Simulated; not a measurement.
The system is Fe2Si.

```
Fe Si
1.0
    -1.34748    1.34748    4.45257
     1.34748   -1.34748    4.45257
     1.34748    1.34748   -4.45257
Fe Si
2 1
Direct
  0.66037 0.66037 0.00000
  0.33963 0.33963 0.00000
  0.00000 0.00000 0.00000
```

The cell comes from a database or a generator and needn't be the stable form of this composition.

| Item | Value |
| --- | --- |
| Program | unnamed code |
| Task | single point |
| Functional | PBEsol |
| Potentials or basis | built-in PAW |
| Cutoff | 420 eV (not typed: the program's choice for these potentials) |
| k mesh | 14 × 14 × 14 |
| Occupations | fermi-dirac, width 0.05 eV |
| Spin | collinear spin, ferromagnetic start |
| Starting moments | [3.0, 3.0, 0.0] μB |

On this cell: pressure -8.5 GPa; largest force 0.110 eV/Å; net moment 2.35 μB per cell; site moments Fe +1.23; Si -0.05 μB; band gap on the k mesh none (metal or under the smearing width).

The same run follows on a disturbed copy (atoms moved at random, drawn with an rms of 0.05 Å):

```
Fe Si
1.0
    -1.34748    1.34748    4.45257
     1.34748   -1.34748    4.45257
     1.34748    1.34748   -4.45257
Fe Si
2 1
Direct
  0.66286 0.65383 0.99895
  0.34584 0.34353 0.01165
  0.00690 0.99306 0.99854
```

Question: What does the disturbed cell give?

Answer: The energy (extrapolated to zero smearing) moves by +1.8 meV/atom; pressure -8.4 GPa; largest force 0.257 eV/Å; net moment 2.35 μB per cell; site moments Fe +1.18, +1.28; Si -0.05 μB; band gap on the k mesh none (metal or under the smearing width).

Forces in eV/Å, atoms in the order of the input:
```
Fe   0.070  0.055  0.219
Fe  -0.224 -0.039 -0.120
Si   0.154 -0.017 -0.100
```

Stress tensor (GPa, compression positive):
```
-8.33  0.00 -0.24
 0.00 -8.32 -0.05
-0.24 -0.05 -8.49
```

Caveats: the PAW data sets come from PBE, with cores solved anew for the run's functional, which leaves a small shift of forces and pressure.

Of two timed runs behind this (PBEsol single point; inputs of 3 atoms), the shorter needed 22 s of wall time and the longer 5 min, on one thread of Intel Xeon at 2.3 GHz. Launch command: `dft run input.yaml --threads 1 --pin off --max-ram 3584MiB --backend cpu --events-out ev --progress --plain --runs-dir out`. The hosts were shared, and the program was a development build.
